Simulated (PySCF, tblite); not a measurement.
# C₅H₉AsO₂Si: geometry, infrared bands and NMR shifts

Aim: predict the infrared bands and NMR shifts of C₅H₉AsO₂Si (`C=C[C@@H](C=O)[Si@@H]([AsH2])C=O`).

Programs: tblite 0.8.0 and PySCF 2.14.0, with density-fitted response routines of our own. Each step states its level of theory. These are calculated values for one molecule in the gas phase, unless marked as measured. Atoms count from 0, in the outputs and in this text.

**1. The starting structure**

18 atoms, charge 0, multiplicity 1; geometry from: force field or distance geometry start.

Bonds of the start (Å): C0–C1 1.33, C1–C2 1.48, C2–C3 1.50, C3–O4 1.22, C2–Si5 1.81, Si5–As6 2.34, Si5–C7 1.83, C7–O8 1.23, C0–H9 1.08, C0–H10 1.10, C1–H11 1.10, C2–H12 1.12, C3–H13 1.10, Si5–H14 1.48, As6–H15 1.56, As6–H16 1.56, C7–H17 1.09.

**2. Optimising the geometry with GFN2-xTB**

What the job is given:

```
{"job": {"kind": "relax", "xc": "GFN2-xTB", "basis": "xTB"}, "charge": 0, "multiplicity": 1}
C     -2.789300    -0.805900     0.354400
C     -1.527700    -0.502100     0.662000
C     -0.540800    -0.021200    -0.336200
C     -0.928000     1.317100    -0.891200
O     -1.131000     1.390300    -2.096400
Si     1.145400    -0.147400     0.322100
As     2.577200    -0.664200    -1.461600
C      1.749300     1.301800     1.271700
O      2.659400     1.169800     2.095100
H     -3.104100    -0.673400    -0.673400
H     -3.499500    -1.162900     1.113200
H     -1.176700    -0.624600     1.695200
H     -0.633500    -0.746300    -1.183300
H     -1.026300     2.204900    -0.248200
H      1.164200    -1.294300     1.263700
H      3.881200    -1.239300    -0.815700
H      1.836300    -1.800400    -2.236300
H      1.335100     2.304400     1.153000
```

On the command line:

```
$ OMP_NUM_THREADS=1 python probes_run.py task.json out
```

This one command runs all jobs of the session in turn.

Standard output:

```text
step      E/eV     max force
  0    -745.00659    3.173
  1    -745.27587    3.119
  2    -745.49739    1.261
  3    -745.64905    0.924
  4    -745.79965    0.948
  5    -745.85947    0.967
  6    -745.90597    0.420
  7    -745.93007    0.374
  8    -745.94524    0.308
  9    -745.96067    0.293
 10    -745.97157    0.318
 11    -745.97904    0.266
 12    -745.98547    0.277
 13    -745.99246    0.243
 14    -746.00293    0.242
 15    -746.01355    0.329
 16    -746.02615    0.381
 17    -746.03738    0.294
 18    -746.04673    0.236
 19    -746.05340    0.184
 20    -746.05871    0.207
 21    -746.06322    0.211
 22    -746.06849    0.216
 23    -746.07671    0.321
 24    -746.08994    0.427
 25    -746.10756    0.501
 26    -746.12444    0.580
 27    -746.11262    1.995
 28    -746.15498    0.349
 29    -746.16602    0.243
 30    -746.19229    0.626
 31    -746.20333    0.402
 32    -746.23351    0.442
 33    -746.25507    0.507
 34    -746.25898    0.614
 35    -746.27165    0.397
 36    -746.27585    0.253
 37    -746.28206    0.103
 38    -746.28361    0.125
 39    -746.28706    0.153
 40    -746.28932    0.147
 41    -746.29260    0.226
 42    -746.29539    0.235
 43    -746.29790    0.142
 44    -746.29983    0.110
 45    -746.30190    0.135
 46    -746.30425    0.215
 47    -746.30668    0.197
 48    -746.30893    0.118
 49    -746.31118    0.127
 50    -746.31373    0.204
 51    -746.31670    0.269
 52    -746.31984    0.218
 53    -746.32291    0.169
 54    -746.32600    0.168
 55    -746.32887    0.243
 56    -746.33147    0.222
 57    -746.33417    0.134
 58    -746.33743    0.177
 59    -746.34208    0.272
 60    -746.34909    0.445
 61    -746.35834    0.528
 62    -746.36839    0.424
 63    -746.37700    0.212
 64    -746.38099    0.257
 65    -746.37685    0.448
 66    -746.38709    0.231
 67    -746.38925    0.185
 68    -746.39428    0.164
 69    -746.39654    0.129
 70    -746.39931    0.154
 71    -746.40283    0.131
 72    -746.40531    0.135
 73    -746.40826    0.147
 74    -746.41223    0.338
 75    -746.41513    0.180
 76    -746.41751    0.132
 77    -746.41897    0.142
 78    -746.42101    0.181
 79    -746.42350    0.145
 80    -746.42668    0.161
 81    -746.43022    0.221
 82    -746.43415    0.220
 83    -746.43857    0.164
 84    -746.44279    0.162
 85    -746.44290    0.287
 86    -746.44791    0.141
 87    -746.44955    0.122
 88    -746.45290    0.103
 89    -746.45436    0.135
 90    -746.45704    0.139
 91    -746.45907    0.127
 92    -746.46100    0.092
 93    -746.46259    0.088
 94    -746.46400    0.103
 95    -746.46508    0.066
 96    -746.46592    0.100
 97    -746.46662    0.064
 98    -746.46716    0.052
 99    -746.46766    0.041
100    -746.46811    0.059
101    -746.46860    0.054
102    -746.46910    0.055
103    -746.46955    0.038
104    -746.46988    0.041
105    -746.47013    0.038
106    -746.47039    0.043
107    -746.47075    0.051
108    -746.47123    0.050
109    -746.47177    0.055
110    -746.47228    0.065
111    -746.47271    0.063
112    -746.47311    0.064
113    -746.47347    0.041
114    -746.47377    0.049
115    -746.47398    0.036
116    -746.47414    0.037
117    -746.47428    0.028
118    -746.47442    0.026
119    -746.47455    0.028
120    -746.47469    0.027
121    -746.47484    0.035
122    -746.47500    0.032
123    -746.47517    0.029
124    -746.47532    0.031
125    -746.47542    0.019
126    -746.47545    0.013
127    -746.47547    0.009
```

Relaxation path: (not every step is listed)

| step | energy from step 0 (eV) | largest force (eV/Å) |
| --- | --- | --- |
| 0 | 0.0000 | 3.1735 |
| 1 | -0.2693 | 3.1190 |
| 2 | -0.4908 | 1.2608 |
| 3 | -0.6425 | 0.9239 |
| 4 | -0.7931 | 0.9477 |
| 5 | -0.8529 | 0.9673 |
| 6 | -0.8994 | 0.4200 |
| 7 | -0.9235 | 0.3744 |
| 8 | -0.9387 | 0.3082 |
| 19 | -1.0468 | 0.1839 |
| 30 | -1.1857 | 0.6257 |
| 41 | -1.2860 | 0.2261 |
| 52 | -1.3133 | 0.2175 |
| 63 | -1.3704 | 0.2120 |
| 74 | -1.4056 | 0.3384 |
| 85 | -1.4363 | 0.2868 |
| 96 | -1.4593 | 0.0999 |
| 107 | -1.4642 | 0.0510 |
| 118 | -1.4678 | 0.0264 |
| 122 | -1.4684 | 0.0321 |
| 123 | -1.4686 | 0.0292 |
| 124 | -1.4687 | 0.0311 |
| 125 | -1.4688 | 0.0186 |
| 126 | -1.4689 | 0.0127 |
| 127 | -1.4689 | 0.0090 |

Close pairs (by a distance rule), those that changed most:

```
   bond  before (Å)  after (Å)  change (Å)
 C2–Si5       1.815      1.971      +0.156
 Si5–C7       1.835      1.920      +0.085
As6–H16       1.562      1.495      -0.067
As6–H15       1.565      1.509      -0.055
  C2–C3       1.500      1.465      -0.035
  C7–O8       1.234      1.203      -0.031
 C2–H12       1.119      1.092      -0.027
 C7–H17       1.091      1.116      +0.025
```

The next job starts from the end point, and lists it.

**3. Vibrational analysis with GFN2-xTB**

What the job is given:

```
{"job": {"kind": "ir", "xc": "GFN2-xTB", "basis": "xTB"}, "charge": 0, "multiplicity": 1}
C     -2.503915    -1.038076     0.871399
C     -1.740009    -0.001853     0.569425
C     -0.722414    -0.003705    -0.502913
C     -0.523239     1.264623    -1.207592
O      0.177195     1.392354    -2.189015
Si     1.079521    -0.425601     0.174702
As     2.489464    -0.035952    -1.638934
C      1.479684     0.875469     1.528642
O      2.042479     0.613776     2.559653
H     -2.439669    -1.964819     0.325177
H     -3.224030    -1.002889     1.669630
H     -1.817735     0.917462     1.136139
H     -0.893557    -0.804450    -1.225342
H     -1.014815     2.148135    -0.758408
H      0.916296    -1.722772     0.851134
H      3.545110    -0.960260    -1.082724
H      1.894498    -1.186125    -2.385249
H      1.246374     1.941001     1.292619
```

Standard output:

```text
mode    cm-1     km/mol
  1      30.3      5.51
  2      33.5      1.75
  3      68.9      0.66
  4      86.2      6.48
  5     101.9      0.12
  6     132.9      3.72
  7     167.8     10.19
  8     189.7      0.94
  9     213.3     20.93
 10     218.2      9.44
 11     254.6     15.73
 12     309.1      0.97
 13     381.4      4.52
 14     451.1      6.60
 15     528.7    100.63
 16     540.7     22.24
 17     563.9     42.73
 18     614.6    132.02
 19     640.4     89.53
 20     666.3     15.51
 21     674.0     22.69
 22     705.3     13.83
 23     762.6     60.12
 24     884.0     24.03
 25     894.7     18.86
 26     951.1      9.41
 27    1001.4    114.52
 28    1008.7     16.82
 29    1025.7    123.70
 30    1126.5     57.67
 31    1160.6     26.06
 32    1224.4      0.57
 33    1307.4     13.06
 34    1351.5     23.01
 35    1370.5     13.71
 36    1415.9      4.97
 37    1693.2    369.89
 38    1700.4     30.53
 39    1735.3    214.25
 40    1881.3    623.37
 41    1965.3    493.58
 42    2181.8    257.93
 43    2638.8    123.33
 44    2771.6     98.62
 45    2950.9     23.75
 46    3049.7     29.15
 47    3103.2     19.02
 48    3136.8     33.37
```

Which atoms move in the most intense modes:

```
cm⁻¹  km/mol                                 atoms
 615   132.0                    H14 51 %, H16 18 %
1026   123.7  H12 39 %, H11 17 %, C2 17 %, H9 13 %
1693   369.9                      C3 51 %, O4 32 %
1735   214.2                      C7 58 %, O8 42 %
1881   623.4                              H15 98 %
1965   493.6                              H16 98 %
2182   257.9                              H14 97 %
2639   123.3                              H17 94 %
```

**4. Shielding tensors: PBE0/pcSseg-1**

Same as in step 3 but for these lines:

```diff
@@ -1,2 +1,2 @@
-{"job": {"kind": "ir", "xc": "GFN2-xTB", "basis": "xTB"}, "charge": 0, "multiplicity": 1}
+{"job": {"kind": "nmr", "xc": "PBE0", "basis": "pcSseg-1"}, "charge": 0, "multiplicity": 1}
 C     -2.503915    -1.038076     0.871399
```

Method: GIAO PBE0/pcSseg-1 NMR shielding, non-relativistic, gas phase.

Standard output:

```text
coarse grid: 72256 points
cycle   1  E = -2870.3905289863  dE =  4.666e-01  |g| = 1.251e+00  |ddm| = 4.058e+00
cycle   2  E = -2869.4770756448  dE =  9.135e-01  |g| = 2.418e+00  |ddm| = 3.537e+00
cycle   3  E = -2870.6120472197  dE = -1.135e+00  |g| = 3.568e-01  |ddm| = 2.973e+00
cycle   4  E = -2870.6332486340  dE = -2.120e-02  |g| = 1.089e-01  |ddm| = 3.579e-01
cycle   5  E = -2870.6352320251  dE = -1.983e-03  |g| = 3.878e-02  |ddm| = 1.350e-01
cycle   6  E = -2870.6355752065  dE = -3.432e-04  |g| = 1.259e-02  |ddm| = 4.059e-02
cycle   7  E = -2870.6356074414  dE = -3.223e-05  |g| = 4.256e-03  |ddm| = 1.251e-02
cycle   8  E = -2870.6356105718  dE = -3.130e-06  |g| = 1.581e-03  |ddm| = 3.763e-03
final grid: 151808 points
cycle   9  E = -2870.6356329745  dE =  1.232e-06  |g| = 3.139e-03  |ddm| = 5.539e-03
cycle  10  E = -2870.6356270433  dE =  5.931e-06  |g| = 6.445e-03  |ddm| = 8.086e-03
cycle  11  E = -2870.6356348700  dE = -7.827e-06  |g| = 3.694e-04  |ddm| = 5.525e-03
cycle  12  E = -2870.6356349035  dE = -3.357e-08  |g| = 4.905e-05  |ddm| = 3.331e-04
cycle  13  E = -2870.6356349041  dE = -6.016e-10  |g| = 1.483e-05  |ddm| = 6.595e-05
converged SCF energy = -2870.6356349041

GIAO shielding tensors (ppm)
atom      isotropic    diamagn.    paramagn.     s11        s22        s33       span
  0 C       62.572     253.092    -190.519    -49.652     75.623    161.746    211.398
  1 C       47.774     256.992    -209.218    -70.408     55.438    158.292    228.701
  2 C      126.567     258.588    -132.021    104.943    130.007    144.750     39.807
  3 C      -21.863     250.733    -272.596   -107.282    -44.976     86.669    193.951
  4 O     -339.544     400.425    -739.969   -952.387   -410.067    343.822   1296.209
  5 Si     345.217     881.395    -536.178    279.394    373.010    383.247    103.854
  6 As    2007.149    2878.209    -871.060   1865.140   2001.371   2154.935    289.795
  7 C      -55.913     254.745    -310.658   -180.252    -81.920     94.432    274.684
  8 O     -622.303     396.911   -1019.214  -1708.875   -562.745    404.712   2113.587
  9 H       26.195      31.648      -5.453     22.566     25.305     30.713      8.147
 10 H       26.168      28.674      -2.506     23.210     25.324     29.970      6.760
 11 H       25.055      32.194      -7.139     23.024     24.602     27.537      4.514
 12 H       28.155      34.549      -6.394     24.438     27.639     32.390      7.952
 13 H       21.378      29.973      -8.594     19.064     21.027     24.042      4.978
 14 H       27.059      30.610      -3.550     23.944     25.608     31.627      7.683
 15 H       29.971      28.948       1.023     22.211     23.713     43.988     21.777
 16 H       29.821      30.268      -0.447     22.683     25.082     41.698     19.015
 17 H       19.370      29.543     -10.173     12.633     20.458     25.018     12.385
```

Run time: 1.7 min. Hardware: 1 thread of Arm Neoverse N1, shared host; peak memory 1.1 GiB.

Shifts follow as δ = σ(reference) − σ, with reference shieldings (ppm) from runs at the same level and on the same kind of geometry: 1H TMS 31.72, 13C TMS 186.9, 29Si TMS 349.2, 17O H2O 336.1, 75As AsH3 1989. The references are single molecules in the gas phase, so shifts against H2O, NH3, PH3, H3PO4 or CFCl3 are not on the usual liquid scales and can be off by tens of ppm. Shifts against hydride references such as AlH4− lie on their own scale. Atoms listed in one row are averaged.

```csv
atoms,environment,σ (ppm),δ (ppm)
C7,carbonyl carbon,-55.9,242.8
C3,aldehyde carbonyl carbon,-21.9,208.8
C1,alkene CH,47.8,139.2
C0,terminal =CH2 carbon,62.6,124.4
C2,"sp3 CH bonded to Si, α to a carbonyl",126.6,60.4
H17,hydrogen on a carbonyl carbon,19.37,12.35
H13,hydrogen on an aldehyde carbonyl carbon,21.38,10.34
H11,hydrogen on an alkene CH,25.05,6.66
H10,hydrogen on a terminal =CH2 carbon,26.17,5.55
H9,hydrogen on a terminal =CH2 carbon,26.20,5.52
H14,"hydrogen on a silicon bonded to 2 C, As",27.06,4.66
H12,"hydrogen on an sp3 CH bonded to Si, α to a carbonyl",28.16,3.56
"H15, H16",hydrogen on an arsenic bonded to Si,29.90,1.82
O8,carbonyl oxygen,-622.3,958.4
O4,aldehyde oxygen,-339.5,675.6
Si5,"silicon bonded to 2 C, As, H",345.2,3.9
As6,"arsenic bonded to Si, 2 H",2007,-18
```

Charges from the same density, by scheme (e):

```
atoms  Mulliken    IAO  Hirshfeld  ESP fit
   C0     -0.12  -0.32      -0.10    -0.40
   C1     -0.19  -0.14      -0.04    -0.24
   C2     -0.57  -0.41      -0.11    -0.07
   C3      0.32   0.25       0.12     0.36
   O4     -0.38  -0.41      -0.21    -0.44
  Si5      0.69   0.65       0.29     0.10
  As6     -0.26   0.03       0.07    -0.09
   C7     -0.01   0.01       0.04     0.51
   O8     -0.32  -0.35      -0.21    -0.45
```

Mayer bond orders: C0–C1 1.98, C1–C2 0.99, C2–C3 0.98, C3–O4 1.91, C2–Si5 0.75, Si5–As6 0.99, Si5–C7 0.84, C7–O8 1.95.

**5. Results**

```
                                                              quantity                                                 value
                             strongest single infrared mode (GFN2-xTB)                                 1881 cm⁻¹, 623 km/mol
                                          zero-point energy (GFN2-xTB)                                         74.1 kcal/mol
                                13C shifts against TMS (PBE0/pcSseg-1)                  242.8, 208.8, 139.2, 124.4, 60.4 ppm
1H shifts against TMS (PBE0/pcSseg-1, means over atoms taken as alike)  12.35, 10.34, 6.66, 5.55, 5.52, 4.66, 3.56, 1.82 ppm
                                17O shifts against H2O (PBE0/pcSseg-1)                                      958.4, 675.6 ppm
                               29Si shifts against TMS (PBE0/pcSseg-1)                                               3.9 ppm
                              75As shifts against AsH3 (PBE0/pcSseg-1)                                               -18 ppm
```

In words: The optimisation took 127 steps and gained 1.469 eV; among the close pairs (by a distance rule), C2–Si5 changed most, from 1.815 to 1.971 Å. All 48 modes are real, so the xTB geometry is a minimum. The strongest single mode, at 1881 cm⁻¹, moves mainly H15. Unscaled tight-binding wavenumbers are off by several per cent, some by more. Its intensities can rank the bands wrongly. At PBE0/pcSseg-1: The widest tensor belongs to O8: span 2114 ppm, with a paramagnetic part of -1019 ppm. Spin-orbit coupling is left out, which matters for shieldings and couplings at and beside the heavy atoms.
